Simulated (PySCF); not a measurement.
# CHBrF (SMILES F[CH]Br): a chain of runs

Wanted: a saddle-point search (UHF/pcseg-1), then the harmonic vibrations, then the intrinsic reaction coordinate (UHF/pcseg-1), then a single-point energy (UHF/pcseg-1), then the energy (UCCSD(T)/cc-pVDZ-DK), then the energy of CHBrF. Input form: a Python script.

Program for the calculation: PySCF 2.14.0.

## Step 1: The system as given

The species is CHBrF (4 atoms), meant as a doublet with charge 0. As SMILES, `F[CH]Br`. The run starts from this shape.

Bond lengths: F1–C2 1.322 Å, C2–Br3 1.863 Å. Angles: F1–C2–Br3 115.3°. A long bond or contact: C2–H4 1.303 Å.

## Step 2: A transition-state search at UHF/pcseg-1 (run 1)

Contents of geometry.xyz:

```xyz
4

F     -0.273300    -1.047600     0.789100
C      0.224500    -0.188500    -0.084400
Br    -1.030200     0.869300    -0.965500
H      0.816940    -0.387460     1.058611
```

Contents of job.py:

```python
# F[CH]Br
from pyscf import gto, scf
from pyscf.geomopt.geometric_solver import kernel as optimise

system = gto.Mole()
system.atom = 'geometry.xyz'
system.spin = 1
system.basis = 'pcseg-1'
system.verbose = 3
system.max_memory = 1860
system.charge = 0
system.build()

mf = scf.UHF(system)
converged, mol_eq = optimise(mf, maxsteps=60, transition=True, hessian=True)
print('converged:', converged)
print(mol_eq.tostring())

mf.reset(mol_eq)
system = mol_eq
mf.kernel()
if not mf.converged:
    mf = mf.newton().run(mf.mo_coeff, mf.mo_occ)
e_final = mf.e_tot
print('E = %.10f Eh' % e_final)
```

The run is started by

```console
$ OMP_NUM_THREADS=1 python job.py
```

Output:

```text
converged SCF energy = -2709.70544793144  <S^2> = 0.76216847  2S+1 = 2.0121317

[... 62 lines left out ...]
Note: Free energy does not include contribution from imaginary mode(s)
[... 42 lines left out ...]
converged SCF energy = -2709.7013200695  <S^2> = 0.76236189  2S+1 = 2.0123239
[... 119 lines left out ...]
converged SCF energy = -2709.7058227096  <S^2> = 0.76301641  2S+1 = 2.0129743
[... 120 lines left out ...]
converged SCF energy = -2709.71305869898  <S^2> = 0.7654804  2S+1 = 2.0154209
[... 102 lines left out ...]
converged SCF energy = -2709.71305914981  <S^2> = 0.76515077  2S+1 = 2.0150938
[... 111 lines left out ...]
Converged! =D
[... 1 line left out ...]
converged: True
F          -0.26573961       -1.23592968        1.06302307
C           0.38214491       -0.02792395       -0.21405756
Br         -0.99523719        0.89220627       -0.95437417
H           0.61675042       -0.38288644        0.90335825

converged SCF energy = -2709.71307008466  <S^2> = 0.77572103  2S+1 = 2.0255577
E = -2709.7130700847 Eh
```

Wall time 2.1 min (1 thread of Arm Neoverse V1, shared host); peak memory 0.15 GiB.

Steps, from the record of the run:

| step | energy from the first frame kept (eV) | largest force (eV/Å) |
| --- | --- | --- |
| 0 | 0.0000 | 8.6637 |
| 1 | 0.0456 | 8.3490 |
| 2 | 0.1123 | 7.8667 |
| 3 | 0.2026 | 7.0687 |
| 4 | 0.3028 | 5.7543 |
| 5 | 0.3319 | 4.2479 |
| 6 | 0.2467 | 2.9944 |
| 7 | 0.1069 | 2.2918 |
| 8 | -0.0102 | 1.7980 |
| 9 | -0.0958 | 1.3823 |
| 10 | -0.1587 | 0.9327 |
| 11 | -0.1971 | 0.3825 |
| 12 | -0.2071 | 0.0896 |
| 13 | -0.2071 | 0.1123 |
| 14 | -0.2071 | 0.1079 |
| 15 | -0.2071 | 0.0987 |
| 16 | -0.2071 | 0.0935 |
| 17 | -0.2071 | 0.0816 |
| 18 | -0.2071 | 0.0720 |
| 19 | -0.2071 | 0.0550 |
| 20 | -0.2072 | 0.0426 |
| 21 | -0.2073 | 0.0345 |
| 22 | -0.2074 | 0.0154 |
| 23 | -0.2074 | 0.0040 |
| 24 | -0.2074 | 0.0012 |

After the run. Bond lengths: C2–Br3 1.814 Å, C2–H4 1.196 Å. Angles: Br3–C2–H4 132.9°. A long bond or contact: F1–C2 1.873 Å.

## Step 3: Vibrational wavenumbers at UHF/pcseg-1 (run 2)

Contents of input.xyz:

```xyz
4
CHBrF
F      0.443336    -1.656662     1.578771
C      1.091221    -0.448656     0.301690
Br    -0.286161     0.471474    -0.438626
H      1.325826    -0.803618     1.419106
```

Contents of run.py:

```python
# F[CH]Br
import numpy
from pyscf import gto, symm
from pyscf.hessian import thermo

mol = gto.Mole()
mol.atom = 'input.xyz'
mol.basis = 'pcseg-1'
mol.max_memory = 1860
mol.verbose = 3
mol.spin = 1
mol.build()

mf = mol.UHF()
mf.kernel()
if not mf.converged:
    mf = mf.newton().run(mf.mo_coeff, mf.mo_occ)

e_tot = mf.e_tot
print(f'total energy: {e_tot:.8f} hartree')
hess = mf.Hessian().kernel()
modes = thermo.harmonic_analysis(mol, hess)
print('frequencies (1/cm)', numpy.round(modes['freq_wavenumber'], 1))
symm.geom.TOLERANCE = 1e-3  # for the symmetry number
th = thermo.thermo(mf, modes['freq_au'], 1200, 101325)
thermo.dump_thermo(mol, th)
```

The run is started by

```console
$ OMP_NUM_THREADS=1 python run.py
```

Output:

```text
converged SCF energy = -2709.71307008463  <S^2> = 0.775721  2S+1 = 2.0255577
total energy: -2709.71307008 hartree
frequencies (1/cm) [   0. +2507.8j  138.2   +0.j   481.8   +0.j   691.4   +0.j
  757.6   +0.j  2422.5   +0.j ]
temperature 1200.0000 [K]
pressure 101325.00 [Pa]
Rotational constants [GHz] 41.94719 3.29409 3.06515
Symmetry number 1
Zero-point energy (ZPE) 0.01023 [Eh]   26865.841 [J/mol]
                           tot       elec      trans        rot        vib
Entropy [J/mol/K]       378.304      5.763    196.529    118.383     57.629
Cv [J/mol/K]             61.246      0.000     12.472     12.472     36.302
Cp [J/mol/K]             69.560      0.000     20.786     12.472     36.302
Internal energy [J/mol]                     14966.028  14966.028  57619.150
Internal energy [Eh]   -2709.67972  -2709.71307
Enthalpy [J/mol]                            24943.380  14966.028  57619.150
Enthalpy [Eh]          -2709.67592
Gibbs free energy [J/mol]                  -210891.446 -127093.787 -11535.129
Gibbs free energy [Eh] -2709.84883
```

Wall time 30 s (1 thread of Arm Neoverse V1, shared host); peak memory 0.14 GiB.

## Step 4: The intrinsic reaction coordinate at UHF/pcseg-1 (path step 0.3 bohr*amu^0.5) (run 3)

Contents of start.xyz:

```xyz
4

F     -0.265740    -1.235930     1.063023
C      0.382145    -0.027924    -0.214058
Br    -0.995237     0.892206    -0.954374
H      0.616750    -0.382886     0.903358
```

Contents of run.py:

```python
import numpy
from pyscf import gto
from pyscf.hessian import thermo

mol = gto.M(
    atom='start.xyz',
    spin=1,
    basis='pcseg-1',
    max_memory=1860,
    verbose=0,
)

myscf = mol.UHF()
myscf.kernel()
if not myscf.converged:
    myscf = myscf.newton().run(myscf.mo_coeff, myscf.mo_occ)
modes = thermo.harmonic_analysis(mol, myscf.Hessian().kernel())
print('lowest modes (1/cm)', numpy.round(modes['freq_wavenumber'][:3], 1))
w = numpy.sqrt(mol.atom_mass_list(isotope_avg=True))[:, None]
mode = modes['norm_mode'][0] * w
mode /= numpy.linalg.norm(mode)
scanner = myscf.nuc_grad_method().as_scanner()
x_ts, e_ts, ds = mol.atom_coords() * w, myscf.e_tot, 0.3  # mass-weighted, bohr amu^1/2
path = []
for sign in (1, -1):
    x, e_old = x_ts + sign * ds * mode, e_ts
    for k in range(1, 21):
        e, g = scanner(mol.set_geom_(x / w, unit='bohr', inplace=False))
        if e > e_old:
            break
        path.append((sign * k * ds, e, x / w, g))
        d1 = -g / w / numpy.linalg.norm(g / w)
        g2 = scanner(mol.set_geom_((x + 0.5 * ds * d1) / w, unit='bohr', inplace=False))[1] / w  # midpoint rule
        x, e_old = x - ds * g2 / numpy.linalg.norm(g2), e
path.sort(key=lambda p: p[0])
print('s (bohr amu^1/2)   E - E(TS) (kcal/mol)')
for s, e, x, g in path:
    print('%7.2f %10.3f' % (s, (e - e_ts) * 627.5095))
for s, e, x, g in (path[0], path[-1]):
    print('end at s = %.2f' % s)
    print(mol.set_geom_(x, unit='bohr', inplace=False).tostring())
```

The run is started by

```console
$ OMP_NUM_THREADS=1 python run.py
```

Output:

```text
lowest modes (1/cm) [  0. +2507.7j 138.3   +0.j  481.8   +0.j ]
s (bohr amu^1/2)   E - E(TS) (kcal/mol)
  -3.90    -93.094
  -3.60    -86.200
  -3.30    -83.615
  -3.00    -77.503
  -2.70    -71.171
  -2.40    -63.778
  -2.10    -56.139
  -1.80    -47.772
  -1.50    -39.098
  -1.20    -30.103
  -0.90    -21.281
  -0.60    -12.821
  -0.30     -3.680
   0.30     -4.490
   0.60    -13.295
   0.90    -17.052
   1.20    -20.075
   1.50    -27.650
end at s = -3.90
F          -0.22784822       -1.12137703        0.91570122
C           0.25101254       -0.23057873        0.02702100
Br         -0.99036865        0.88667099       -0.94930651
H           1.07919857        0.31159019        0.40570559
end at s = 1.50
F          -0.27527537       -1.25462076        1.09420661
C           0.43695735        0.02122308       -0.28522148
Br         -0.99967169        0.89428805       -0.95630502
H           0.49488038       -0.78127408        1.31665378
```

Wall time 2.9 min (1 thread of Arm Neoverse V1, shared host); peak memory 0.15 GiB.

Steps, from the record of the run:

| step | energy from the first frame kept (eV) | largest force (eV/Å) |
| --- | --- | --- |
| 0 | 0.0000 | 1.6724 |
| 1 | 0.2990 | 6.1307 |
| 2 | 0.4111 | 5.8460 |
| 3 | 0.6761 | 6.6043 |
| 4 | 0.9507 | 6.7409 |
| 5 | 1.2713 | 6.9125 |
| 6 | 1.6025 | 6.7815 |
| 7 | 1.9654 | 6.5347 |
| 8 | 2.3415 | 5.8263 |
| 9 | 2.7316 | 4.7228 |
| 10 | 3.1141 | 3.8307 |
| 11 | 3.4810 | 3.1738 |
| 12 | 3.8774 | 1.8237 |
| 13 | 3.8423 | 2.2302 |
| 14 | 3.4604 | 3.2634 |
| 15 | 3.2975 | 3.0423 |
| 16 | 3.1664 | 3.8640 |
| 17 | 2.8379 | 2.1386 |

## Step 5: The energy at UHF/pcseg-1 (run 4)

Contents of start.xyz:

```xyz
4

F     -0.273300    -1.047600     0.789100
C      0.224500    -0.188500    -0.084400
Br    -1.030200     0.869300    -0.965500
H      1.134400     0.306500     0.240500
```

Contents of calc.py:

```python
from pyscf import gto

mol = gto.M(
    atom='start.xyz',
    verbose=3,
    charge=0,
    basis='pcseg-1',
    max_memory=1860,
    spin=1,
)

calc0 = mol.UHF()
calc0.kernel()
if not calc0.converged:
    calc0 = calc0.newton().run(calc0.mo_coeff, calc0.mo_occ)

etot = calc0.e_tot
print('E = %.10f Eh' % etot)
```

The run is started by

```console
$ OMP_NUM_THREADS=1 python calc.py
```

Output:

```text
converged SCF energy = -2709.86418042377  <S^2> = 0.76188331  2S+1 = 2.0118482
E = -2709.8641804238 Eh
```

Run time: 1.6 s. Hardware: 1 thread of Arm Neoverse V1, shared host; peak memory 0.13 GiB.

## Step 6: The energy at UCCSD(T)/cc-pVDZ-DK (sfX2C) (run 5)

Contents of calc.py:

```python
from pyscf import gto, cc

system = gto.Mole()
system.atom = [
    ('F', (-0.265740, -1.235930, 1.063023)),
    ('C', (0.382145, -0.027924, -0.214058)),
    ('Br', (-0.995237, 0.892206, -0.954374)),
    ('H', (0.616750, -0.382886, 0.903358)),
]
system.max_memory = 1860
system.basis = 'cc-pvdz-dk'
system.spin = 1
system.verbose = 4
system.build()

hf = system.UHF()
hf = hf.sfx2c1e()
hf.max_cycle = 100
hf.kernel()
if not hf.converged:
    hf = hf.newton().run(hf.mo_coeff, hf.mo_occ)

mycc = cc.CCSD(hf)
mycc.kernel()
e_t = mycc.ccsd_t()
e_tot = mycc.e_tot + e_t
print('Final energy', e_tot)
dip = hf.dip_moment()
pop, q = hf.mulliken_pop()
```

The run is started by

```console
$ OMP_NUM_THREADS=1 python calc.py
```

Output:

```text
PySCF version 2.14.0

[... 121 lines left out ...]
SCF not converged.
SCF energy = -2742.11490411728 after 100 cycles  <S^2> = 0.76772465  2S+1 = 2.0176468
[... 49 lines left out ...]
converged SCF energy = -2742.11548296894  <S^2> = 0.98545913  2S+1 = 2.2230242
[... 11 lines left out ...]
Init t2, MP2 energy = -0.454041023030901
[... 25 lines left out ...]
UCCSD converged
[... 2 lines left out ...]
Final energy -2742.61566794253
Dipole moment(X, Y, Z, Debye):  0.52094,  1.85563, -1.10563
[... 10 lines left out ...]
charge of  3H =      0.31148  (     0.33674      0.35178 )
```

Wall time 3.7 min (1 thread of Arm Neoverse V1, shared host); peak memory 0.6 GiB.

## Step 7: The energy at UCCSD(T)/cc-pVDZ-DK (sfX2C) (run 6)

Contents of calc.py:

```python
from pyscf import gto, cc

mol = gto.M(
    atom=[
    ('F', (-0.273300, -1.047600, 0.789100)),
    ('C', (0.224500, -0.188500, -0.084400)),
    ('Br', (-1.030200, 0.869300, -0.965500)),
    ('H', (1.134400, 0.306500, 0.240500)),
],
    verbose=4,
    basis='cc-pvdz-dk',
    max_memory=1860,
    charge=0,
    spin=1,
)

calc0 = mol.UHF()
calc0 = calc0.sfx2c1e()
calc0.max_cycle = 100
calc0.kernel()
if not calc0.converged:
    calc0 = calc0.newton().run(calc0.mo_coeff, calc0.mo_occ)

mycc = cc.CCSD(calc0)
mycc.kernel()
e_t = mycc.ccsd_t()
etot = mycc.e_tot + e_t
print('Final energy', etot)
calc0.analyze()
```

The run is started by

```console
$ OMP_NUM_THREADS=1 python calc.py
```

Output:

```text
PySCF version 2.14.0

[... 112 lines left out ...]
Init t2, MP2 energy = -0.441703320329097
[... 19 lines left out ...]
Final energy -2742.7376433544564
[... 2 lines left out ...]
Nuclear Repulsion Energy =             155.414724046284732
[... 1 line left out ...]
Two-electron Energy =                 1225.970596410593998
[... 1 line left out ...]
DFT Exchange-Correlation Energy =     -106.839315482819757
[... 4 lines left out ...]
MO #2   energy= -67.0807681348565  | -67.0806106853599  occ= 1 | 1
[... 2 lines left out ...]
MO #60  energy= 4.4890619307219    | 4.49560899600046   occ= 0 | 0
[... 82 lines left out ...]
Dipole moment(X, Y, Z, Debye):  1.21948,  0.70296, -0.05130
```

It took 2.9 min on 1 thread of Arm Neoverse V1, shared host; peak memory 0.6 GiB.

## Step 8: What came out

```
                                                                              quantity                   value
                                           run 1, UHF/pcseg-1: total energy at the end          -2709.71307 Eh
                                                     run 1, UHF/pcseg-1: dipole moment                  3.06 D
                                run 1, UHF/pcseg-1: HOMO energy (highest over α and β)               -11.30 eV
                                 run 1, UHF/pcseg-1: LUMO energy (lowest over α and β)                 1.01 eV
                                                              run 1, UHF/pcseg-1: ⟨S²⟩                   0.776
                                        run 2, UHF/pcseg-1: lowest harmonic wavenumber  2508i cm⁻¹ (imaginary)
                                       run 2, UHF/pcseg-1: highest harmonic wavenumber               2423 cm⁻¹
                                        run 3, UHF/pcseg-1: energy at the saddle point          -2709.71307 Eh
                                                      run 4, UHF/pcseg-1: total energy          -2709.86418 Eh
                                                     run 4, UHF/pcseg-1: dipole moment                  1.51 D
                                run 4, UHF/pcseg-1: HOMO energy (highest over α and β)               -10.40 eV
                                 run 4, UHF/pcseg-1: LUMO energy (lowest over α and β)                 2.71 eV
                                                              run 4, UHF/pcseg-1: ⟨S²⟩                   0.762
                                              run 5, UCCSD(T)/cc-pVDZ-DK: total energy          -2742.61567 Eh
                      run 5, UCCSD(T)/cc-pVDZ-DK: dipole moment (Hartree–Fock density)                  2.22 D
run 5, UCCSD(T)/cc-pVDZ-DK: HOMO energy (Hartree–Fock orbitals) (highest over α and β)               -10.73 eV
 run 5, UCCSD(T)/cc-pVDZ-DK: LUMO energy (Hartree–Fock orbitals) (lowest over α and β)                 1.63 eV
                                        run 5, UCCSD(T)/cc-pVDZ-DK: correlation energy              -500.2 mEh
                                            run 5, UCCSD(T)/cc-pVDZ-DK: (T) correction              -17.24 mEh
                         run 5, UCCSD(T)/cc-pVDZ-DK: ⟨S²⟩ of the reference determinant                   0.985
                                             run 5, UCCSD(T)/cc-pVDZ-DK: T1 diagnostic                   0.029
                                              run 6, UCCSD(T)/cc-pVDZ-DK: total energy          -2742.73764 Eh
                      run 6, UCCSD(T)/cc-pVDZ-DK: dipole moment (Hartree–Fock density)                  1.41 D
run 6, UCCSD(T)/cc-pVDZ-DK: HOMO energy (Hartree–Fock orbitals) (highest over α and β)               -10.22 eV
 run 6, UCCSD(T)/cc-pVDZ-DK: LUMO energy (Hartree–Fock orbitals) (lowest over α and β)                 3.07 eV
                                        run 6, UCCSD(T)/cc-pVDZ-DK: correlation energy              -473.5 mEh
```

1 mode is imaginary (lowest 2508i cm⁻¹): a first-order saddle point. Mulliken charges (run 2, UHF/pcseg-1) run from -0.55 on F1 to +0.41 on H4; they depend strongly on the basis. ⟨S²⟩ (run 5, UCCSD(T)/cc-pVDZ-DK) is 0.99 where a pure doublet has 0.75: the reference is spin-contaminated. Mulliken charges (run 5, UCCSD(T)/cc-pVDZ-DK) of the mean-field density run from -0.39 on F1 to +0.31 on H4. The triples (run 5, UCCSD(T)/cc-pVDZ-DK) make up 3.4 % of the correlation energy. The triples (run 6, UCCSD(T)/cc-pVDZ-DK) make up 2.3 % of the correlation energy.
